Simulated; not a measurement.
**FH₂SZn+: an energy map over two coordinates**

Aim: map the energy of FH2SZn, SMILES [F][Zn][SH2+], charge +1 over two coordinates, and find its wells, ridges and stiffness.

Method: RKS wB97X-V/def2-SVP; program: unnamed code.

## (1) Starting geometry

5 atoms, charge 1, spin multiplicity 1.

Atoms are counted from 1 here; the program's logs count them from 0.

Bond lengths: F1–Zn2 1.724 Å, Zn2–S3 2.325 Å, S3–H4 1.374 Å, S3–H5 1.374 Å. Angles: F1–Zn2–S3 179.9°, Zn2–S3–H4 97.0°, Zn2–S3–H5 96.8°, H4–S3–H5 93.6°.

Geometry (Å):

```xyz
5

F     0.27312   -1.69480    2.29355
Zn    0.27415   -0.79521    0.82256
S     0.27836    0.42168   -1.15908
H    -1.07905    0.39850   -1.37214
H     0.25341    1.66983   -0.58490
```

This geometry comes from a loose relaxation at PBE in a small basis, which is not shown.

## (2) The minimum at this level

input.yaml reads:

```yaml
crystal:
  periodic: [false, false, false]
  atoms:
    - { symbol: F, position_ang: [0.273119, -1.694803, 2.293547] }
    - { symbol: Zn, position_ang: [0.274154, -0.795212, 0.822558] }
    - { symbol: S, position_ang: [0.278363, 0.421678, -1.159082] }
    - { symbol: H, position_ang: [-1.079051, 0.398497, -1.372136] }
    - { symbol: H, position_ang: [0.253406, 1.669829, -0.584897] }
total_charge: 1
basis:
  gaussian: { orbitals: def2-SVP }
hamiltonian:
  xc: { name: wB97X-V }
output:
  forces: true
relax:
  f_tol: 0.003
  max_steps: 120
```

On the command line:

```sh
$ dft run input.yaml --threads 1 --pin off --max-ram 2560MiB --backend cpu --events-out ev --progress --plain --runs-dir out
```

What it wrote:

```text
Warning: RAYON_NUM_THREADS=1 ignored (pool sized by the plan → 1); use --threads N
The last accepted step is kept in <dir> (removed where the run ends without a failure and the disk answers)
Engine: dft, aarch64-unknown-linux-gnu
Functional definition: wB97X-V
  parameter omega = 0.3/bohr
  parameter cx = 0.167
  parameter cx1 = 0.603
  parameter cx2 = 1.194
  parameter css0 = 0.556
  parameter css1 = -0.257
  parameter cos0 = 1.219
  parameter cos1 = -1.850
  parameter b = 6.0
  parameter c = 0.01
  exchange = spin_sum(e_x_unif_sr(omega)*poly(b97_u_x, 1 - cx, cx1, cx2)) + cx*exact_x_sr(omega) + exact_x_lr(omega)
  correlation = spin_sum(e_c_pw_same_spin*poly(b97_u_same, css0, css1))
      + integral(e_c_pw_opposite_spin*poly(b97_u_opposite, cos0, cos1)) + vv10(b, c)
740 factors; integrals over basis functions are off by at most 2.8e-4 eV
173 factors; integrals over basis functions are off by at most 3.9e-5 eV
mean field evaluation 1: about -61968.7730 eV, gradient 7.3e1 eV
mean field evaluation 2: about -61942.7055 eV, gradient 1.5e2 eV
mean field evaluation 4: about -61977.9367 eV, gradient 3.8e0 eV
mean field evaluation 8: about -61978.0013 eV, gradient 4.4e-2 eV
mean field evaluation 16: about -61978.0013 eV, gradient 2.7e-5 eV
mean field -61978.00126170 eV, -2277.6495361692 hartree, gradient 2.7e-5 eV, S^2 0.000000; 0 other end points of the search recorded, 0 dependent functions left out
the calculation of the forces begins
reference -61978.00125916 eV, -2277.6495360761 hartree; 28, 28 occupied and 45, 45 virtual orbitals, 740 factors
relax step   1: F+E_penalty+E_count = -61978.00126170 eV  Δ(F+E_penalty+E_count) = +0.000e0 eV  max|allowed force component| = 5.226e-1 eV/Å  Δτ_max = 0.0000 Å  (27 SCF iters, accepted)
these checks for a lower state are left out or cut short: starts, cluster_reference, orbital_swaps, neighbouring_geometries, increment
740 factors; integrals over basis functions are off by at most 2.8e-4 eV
173 factors; integrals over basis functions are off by at most 3.9e-5 eV
mean field -61978.01094405 eV, -2277.6498919890 hartree, gradient 1.5e-5 eV, S^2 0.000000; 0 other end points of the search recorded, 0 dependent functions left out
the calculation of the forces begins
reference -61978.01094150 eV, -2277.6498918956 hartree; 28, 28 occupied and 45, 45 virtual orbitals, 740 factors
relax step   2: F+E_penalty+E_count = -61978.01094405 eV  Δ(F+E_penalty+E_count) = -9.682e-3 eV  max|allowed force component| = 2.020e-1 eV/Å  Δτ_max = 0.0352 Å  (32 SCF iters, accepted)
these checks for a lower state are left out or cut short: starts, cluster_reference, orbital_swaps, neighbouring_geometries, increment
740 factors; integrals over basis functions are off by at most 2.8e-4 eV
173 factors; integrals over basis functions are off by at most 3.9e-5 eV
mean field -61978.01400007 eV, -2277.6500042957 hartree, gradient 1.4e-5 eV, S^2 0.000000; 0 other end points of the search recorded, 0 dependent functions left out
the calculation of the forces begins
reference -61978.01399753 eV, -2277.6500042024 hartree; 28, 28 occupied and 45, 45 virtual orbitals, 740 factors
relax step   3: F+E_penalty+E_count = -61978.01400007 eV  Δ(F+E_penalty+E_count) = -3.056e-3 eV  max|allowed force component| = 3.469e-2 eV/Å  Δτ_max = 0.0159 Å  (34 SCF iters, accepted)
these checks for a lower state are left out or cut short: starts, cluster_reference, orbital_swaps, neighbouring_geometries, increment
740 factors; integrals over basis functions are off by at most 2.8e-4 eV
173 factors; integrals over basis functions are off by at most 3.9e-5 eV
mean field evaluation 32: about -61978.0140 eV, gradient 1.3e-1 eV
mean field -61978.01406240 eV, -2277.6500065865 hartree, gradient 8.7e-5 eV, S^2 0.000000; 0 other end points of the search recorded, 0 dependent functions left out
the calculation of the forces begins
reference -61978.01405987 eV, -2277.6500064933 hartree; 28, 28 occupied and 45, 45 virtual orbitals, 740 factors
relax step   4: F+E_penalty+E_count = -61978.01406240 eV  Δ(F+E_penalty+E_count) = -6.234e-5 eV  max|allowed force component| = 6.044e-3 eV/Å  Δτ_max = 0.0027 Å  (23 SCF iters, accepted)
these checks for a lower state are left out or cut short: starts, cluster_reference, orbital_swaps, neighbouring_geometries, increment
740 factors; integrals over basis functions are off by at most 2.8e-4 eV
173 factors; integrals over basis functions are off by at most 3.9e-5 eV
mean field -61978.01406426 eV, -2277.6500066547 hartree, gradient 2.8e-5 eV, S^2 0.000000; 0 other end points of the search recorded, 0 dependent functions left out
the calculation of the forces begins
reference -61978.01406172 eV, -2277.6500065615 hartree; 28, 28 occupied and 45, 45 virtual orbitals, 740 factors
relax step   5: F+E_penalty+E_count = -61978.01406426 eV  Δ(F+E_penalty+E_count) = -1.855e-6 eV  max|allowed force component| = 4.530e-4 eV/Å  Δτ_max = 0.0005 Å  (21 SCF iters, accepted)
740 factors; integrals over basis functions are off by at most 2.8e-4 eV
173 factors; integrals over basis functions are off by at most 3.9e-5 eV
mean field -61978.01406426 eV, -2277.6500066547 hartree, gradient 2.8e-5 eV, S^2 0.000000; 1 other end points of the search recorded, 0 dependent functions left out
the calculation of the forces begins
reference -61978.01406172 eV, -2277.6500065615 hartree; 28, 28 occupied and 45, 45 virtual orbitals, 740 factors
Total energy: -61978.01406172 eV, -2277.6500065615 hartree
Atom 0 at     0.274548    -1.696048     2.288978 Å, force    -0.000292     0.000163     0.000050 eV/Å
Atom 1 at     0.278554    -0.801552     0.828390 Å, force     0.000453    -0.000224    -0.000196 eV/Å
Atom 2 at     0.261356     0.424895    -1.134539 Å, force    -0.000061    -0.000057     0.000012 eV/Å
Atom 3 at    -1.072591     0.400466    -1.382955 Å, force    -0.000229    -0.000174    -0.000013 eV/Å
Atom 4 at     0.258124     1.672229    -0.599883 Å, force     0.000129     0.000293     0.000147 eV/Å
Dipole moment:    -0.259261     0.953222    -1.108265 e Å
```

Run time: 51 s. Hardware: 1 thread of Arm Neoverse V1, shared host; peak memory 0.21 GiB.

Along the way:

| step | energy from step 1 (eV) | largest force component (eV/Å) |
| --- | --- | --- |
| 1 | 0.0000 | 0.5226 |
| 2 | -0.0097 | 0.2020 |
| 3 | -0.0127 | 0.0347 |
| 4 | -0.0128 | 0.0060 |
| 5 | -0.0128 | 0.0005 |

Distances of close pairs at the start and the end, largest changes first:

| bond | before (Å) | after (Å) | change (Å) |
| --- | --- | --- | --- |
| S3–H4 | 1.374 | 1.357 | -0.017 |
| S3–H5 | 1.374 | 1.357 | -0.017 |
| F1–Zn2 | 1.724 | 1.713 | -0.012 |
| Zn2–S3 | 2.325 | 2.315 | -0.011 |

## (3) Plan of the scan

The axes are (1) umbrella angle at S3 (between each of its bonds and their common axis; 90 is planar): 9 values from 48.3 to 131.7 °; (2) change of the bonds S3–Zn2, S3–H4, S3–H5, all alike: 9 values from −0.184 to 0.285 Å.

Nothing else is relaxed (all other coordinates rigid). Energies count from the relaxed molecule at the same level. Points are written as (first, second).

Of the runs on the grid, 3 are shown in the steps below; the others differ only in the two coordinates.

## (4) The run at (121.3°, −0.008 Å)

input.yaml reads:

```yaml
crystal:
  periodic: [false, false, false]
  atoms:
    - { symbol: F, position_ang: [0.192118, -1.628771, 2.319782] }
    - { symbol: Zn, position_ang: [0.231221, -0.761322, 0.843482] }
    - { symbol: S, position_ang: [0.261356, 0.424895, -1.134539] }
    - { symbol: H, position_ang: [-1.070933, 0.410578, -1.34637] }
    - { symbol: H, position_ang: [0.230706, 1.654554, -0.580408] }
total_charge: 1
basis:
  gaussian: { orbitals: def2-SVP }
hamiltonian:
  xc: { name: wB97X-V }
output:
  forces: true
```

On the command line:

```sh
$ dft run input.yaml --threads 1 --pin off --max-ram 2560MiB --backend cpu --events-out ev --progress --plain --runs-dir out
```

What it wrote:

```text
Warning: RAYON_NUM_THREADS=1 ignored (pool sized by the plan → 1); use --threads N
[... 14 set-up lines as earlier in the session ...]
      + integral(e_c_pw_opposite_spin*poly(b97_u_opposite, cos0, cos1)) + vv10(b, c)
690 factors; integrals over basis functions are off by at most 1.3e-3 eV
156 factors; integrals over basis functions are off by at most 5.6e-5 eV
mean field evaluation 1: about -61968.8022 eV, gradient 7.3e1 eV
mean field evaluation 2: about -61944.1276 eV, gradient 1.4e2 eV
mean field evaluation 4: about -61977.9118 eV, gradient 3.7e0 eV
mean field evaluation 8: about -61978.0059 eV, gradient 4.1e-1 eV
mean field evaluation 16: about -61978.0062 eV, gradient 3.0e-5 eV
mean field -61978.00621278 eV, -2277.6497181181 hartree, gradient 3.1e-5 eV, S^2 0.000000; 0 other end points of the search recorded, 0 dependent functions left out
the calculation of the forces begins
reference -61978.00621025 eV, -2277.6497180253 hartree; 28, 28 occupied and 45, 45 virtual orbitals, 690 factors
Total energy: -61978.00621025 eV, -2277.6497180253 hartree
Atom 0 at     0.192118    -1.628771     2.319782 Å, force    -0.006385     0.007133    -0.000921 eV/Å
Atom 1 at     0.231221    -0.761322     0.843482 Å, force     0.046253    -0.084037     0.058117 eV/Å
Atom 2 at     0.261356     0.424895    -1.134539 Å, force     0.074688    -0.089639     0.018431 eV/Å
Atom 3 at    -1.070933     0.410578    -1.346370 Å, force    -0.217939    -0.070343    -0.132337 eV/Å
Atom 4 at     0.230706     1.654554    -0.580408 Å, force     0.103384     0.236885     0.056710 eV/Å
Dipole moment:    -0.229896     0.928379    -1.117817 e Å
```

Run time: 10 s. Hardware: 1 thread of Arm Neoverse V1, shared host; peak memory 0.19 GiB.

On the map this point reads 0.008 eV.

## (5) Grid point (79.6°, 0.285 Å)

input.yaml reads:

```yaml
crystal:
  periodic: [false, false, false]
  atoms:
    - { symbol: F, position_ang: [2.348185, -2.879731, 0.68765] }
    - { symbol: Zn, position_ang: [1.527025, -1.568634, -0.047316] }
    - { symbol: S, position_ang: [0.261356, 0.424895, -1.134539] }
    - { symbol: H, position_ang: [-0.781146, 0.117666, -2.365512] }
    - { symbol: H, position_ang: [1.042584, 1.860607, -1.292317] }
total_charge: 1
basis:
  gaussian: { orbitals: def2-SVP }
hamiltonian:
  xc: { name: wB97X-V }
output:
  forces: true
```

On the command line:

```sh
$ dft run input.yaml --threads 1 --pin off --max-ram 2560MiB --backend cpu --events-out ev --progress --plain --runs-dir out
```

What it wrote:

```text
Warning: RAYON_NUM_THREADS=1 ignored (pool sized by the plan → 1); use --threads N
[... 14 set-up lines as earlier in the session ...]
      + integral(e_c_pw_opposite_spin*poly(b97_u_opposite, cos0, cos1)) + vv10(b, c)
696 factors; integrals over basis functions are off by at most 5.1e-4 eV
157 factors; integrals over basis functions are off by at most 7.8e-5 eV
mean field evaluation 1: about -61966.3534 eV, gradient 7.4e1 eV
mean field evaluation 2: about -61941.1050 eV, gradient 1.4e2 eV
mean field evaluation 4: about -61975.6909 eV, gradient 4.4e0 eV
mean field evaluation 8: about -61975.7814 eV, gradient 5.7e-1 eV
mean field evaluation 16: about -61975.7820 eV, gradient 6.8e-5 eV
mean field -61975.78198705 eV, -2277.5679793302 hartree, gradient 6.7e-5 eV, S^2 0.000000; 0 other end points of the search recorded, 0 dependent functions left out
the calculation of the forces begins
reference -61975.78198433 eV, -2277.5679792302 hartree; 28, 28 occupied and 45, 45 virtual orbitals, 696 factors
Total energy: -61975.78198433 eV, -2277.5679792302 hartree
Atom 0 at     2.348185    -2.879731     0.687650 Å, force     0.038853    -0.088834     0.078193 eV/Å
Atom 1 at     1.527025    -1.568634    -0.047316 Å, force    -0.583055     1.160822    -0.894614 eV/Å
Atom 2 at     0.261356     0.424895    -1.134539 Å, force    -0.496181     1.508121    -1.605870 eV/Å
Atom 3 at    -0.781146     0.117666    -2.365512 Å, force     2.898917     0.983255     2.610924 eV/Å
Atom 4 at     1.042584     1.860607    -1.292317 Å, force    -1.858535    -3.563364    -0.188633 eV/Å
Dipole moment:    -0.639298     1.199187    -0.861938 e Å
```

It took 9.5 s on 1 thread of Arm Neoverse V1, shared host; peak memory 0.19 GiB.

That is 2.23 eV from the zero.

## (6) Grid point (121.3°, −0.067 Å)

input.yaml reads:

```yaml
crystal:
  periodic: [false, false, false]
  atoms:
    - { symbol: F, position_ang: [0.192888, -1.598429, 2.269187] }
    - { symbol: Zn, position_ang: [0.231991, -0.730981, 0.792888] }
    - { symbol: S, position_ang: [0.261356, 0.424895, -1.134539] }
    - { symbol: H, position_ang: [-1.012668, 0.411204, -1.337106] }
    - { symbol: H, position_ang: [0.232047, 1.600777, -0.604642] }
total_charge: 1
basis:
  gaussian: { orbitals: def2-SVP }
hamiltonian:
  xc: { name: wB97X-V }
output:
  forces: true
```

On the command line:

```sh
$ dft run input.yaml --threads 1 --pin off --max-ram 2560MiB --backend cpu --events-out ev --progress --plain --runs-dir out
```

What it wrote:

```text
Warning: RAYON_NUM_THREADS=1 ignored (pool sized by the plan → 1); use --threads N
[... 14 set-up lines as earlier in the session ...]
      + integral(e_c_pw_opposite_spin*poly(b97_u_opposite, cos0, cos1)) + vv10(b, c)
692 factors; integrals over basis functions are off by at most 1.1e-3 eV
156 factors; integrals over basis functions are off by at most 5.2e-5 eV
mean field evaluation 1: about -61968.6633 eV, gradient 7.3e1 eV
mean field evaluation 2: about -61944.2603 eV, gradient 1.4e2 eV
mean field evaluation 4: about -61977.7541 eV, gradient 3.7e0 eV
mean field evaluation 8: about -61977.8511 eV, gradient 3.7e-1 eV
mean field evaluation 16: about -61977.8514 eV, gradient 2.9e-5 eV
mean field -61977.85136506 eV, -2277.6440275696 hartree, gradient 2.9e-5 eV, S^2 0.000000; 0 other end points of the search recorded, 0 dependent functions left out
the calculation of the forces begins
reference -61977.85136255 eV, -2277.6440274771 hartree; 28, 28 occupied and 45, 45 virtual orbitals, 692 factors
Total energy: -61977.85136255 eV, -2277.6440274771 hartree
Atom 0 at     0.192888    -1.598429     2.269187 Å, force    -0.005565     0.022319    -0.027006 eV/Å
Atom 1 at     0.231991    -0.730981     0.792888 Å, force     0.052609    -0.401984     0.563798 eV/Å
Atom 2 at     0.261356     0.424895    -1.134539 Å, force     1.914961    -1.461850    -0.880424 eV/Å
Atom 3 at    -1.012668     0.411204    -1.337106 Å, force    -2.068795    -0.118939    -0.468295 eV/Å
Atom 4 at     0.232047     1.600777    -0.604642 Å, force     0.106791     1.960454     0.811927 eV/Å
Dipole moment:    -0.216081     0.917774    -1.124068 e Å
```

Wall time 9.9 s (1 thread of Arm Neoverse V1, shared host); peak memory 0.19 GiB.

Energy on the map's scale: 0.16 eV.

## (7) Energy over the grid

81 points were computed. Energies in eV, from the relaxed molecule at the same level:

```csv
"change of the bonds S3–Zn2, S3–H4, S3–H5, all alike (Å) ↓, umbrella angle at S3 (between each of its bonds and their common axis; 90 is planar) (°) →",48.3,58.7,69.1,79.6,90.0,100.4,110.9,121.3,131.7
0.285,1.84,1.61,1.82,2.23,2.46,2.23,1.82,1.61,1.84
0.226,1.35,1.10,1.30,1.70,1.92,1.70,1.30,1.10,1.34
0.168,0.93,0.66,0.84,1.24,1.44,1.24,0.85,0.66,0.93
0.109,0.60,0.31,0.47,0.85,1.04,0.85,0.47,0.30,0.59
0.050,0.39,0.07,0.22,0.58,0.76,0.58,0.22,0.07,0.39
−0.008,0.36,0.01,0.14,0.47,0.64,0.47,0.14,0.01,0.35
−0.067,0.55,0.16,0.27,0.57,0.73,0.57,0.27,0.16,0.54
−0.126,1.04,0.61,0.69,0.97,1.11,0.97,0.69,0.61,1.03
−0.184,1.90,1.43,1.48,1.73,1.86,1.73,1.48,1.43,1.90
```

The largest force on an atom (eV/Å) at each point:

| change of the bonds S3–Zn2, S3–H4, S3–H5, all alike (Å) ↓, umbrella angle at S3 (between each of its bonds and their common axis; 90 is planar) (°) → | 48.3 | 58.7 | 69.1 | 79.6 | 90.0 | 100.4 | 110.9 | 121.3 | 131.7 |
| --- | --- | --- | --- | --- | --- | --- | --- | --- | --- |
| 0.285 | 7.2 | 5.2 | 3.9 | 4.0 | 4.1 | 4.0 | 3.9 | 5.2 | 7.2 |
| 0.226 | 6.7 | 4.7 | 3.6 | 3.7 | 3.7 | 3.7 | 3.6 | 4.7 | 6.7 |
| 0.168 | 5.9 | 4.1 | 3.1 | 3.2 | 3.2 | 3.2 | 3.1 | 4.0 | 5.9 |
| 0.109 | 4.7 | 3.1 | 2.3 | 2.5 | 2.5 | 2.5 | 2.3 | 3.1 | 4.7 |
| 0.050 | 3.1 | 1.7 | 1.4 | 1.5 | 1.5 | 1.5 | 1.4 | 1.7 | 3.1 |
| −0.008 | 1.1 | 0.3 | 1.1 | 1.3 | 1.0 | 1.3 | 1.1 | 0.3 | 1.1 |
| −0.067 | 2.6 | 2.6 | 3.1 | 2.9 | 2.5 | 2.9 | 3.1 | 2.6 | 2.6 |
| −0.126 | 5.8 | 5.9 | 5.8 | 5.1 | 4.6 | 5.1 | 5.8 | 5.9 | 5.8 |
| −0.184 | 10.9 | 10.2 | 9.3 | 8.0 | 7.6 | 8.0 | 9.3 | 10.2 | 10.9 |

Energy (eV) at eleven even steps along the easiest path on the interpolated surface, from (121.3°, −0.008 Å): 0.00, 0.06, 0.22, 0.41, 0.57, 0.63, 0.59, 0.44, 0.25, 0.09, 0.00.

## (8) Results

```
                       quantity                                                                             value
                   lowest point                                                      (121.3°, −0.008 Å), 0.008 eV
         highest computed point                                        (90.0°, 0.285 Å), 2.45 eV above the lowest
largest force on an atom (eV/Å)  0.3 at (121.3°, −0.008 Å) to 10.9 at (131.7°, −0.184 Å); 0.3 at the lowest point
        time for the whole task                                                   16 min on 1 thread, shared host
```

The lowest computed point is at (121.3°, −0.008 Å), 0.008 eV from the relaxed molecule at the same level; the map holds 2 wells of about this depth. The grid is coarse, so the lowest point of the scanned range may lie between grid points; coordinates that were held can hide deeper minima. No other kind of well shows on this grid. The highest computed point, (90.0°, 0.285 Å), lies 2.45 eV above the lowest. On the interpolated surface the easiest way out of the lowest well to the well at (58.7°, −0.008 Å) passes a barrier of about 0.63 eV. Round the minimum the two coordinates are nearly uncoupled.
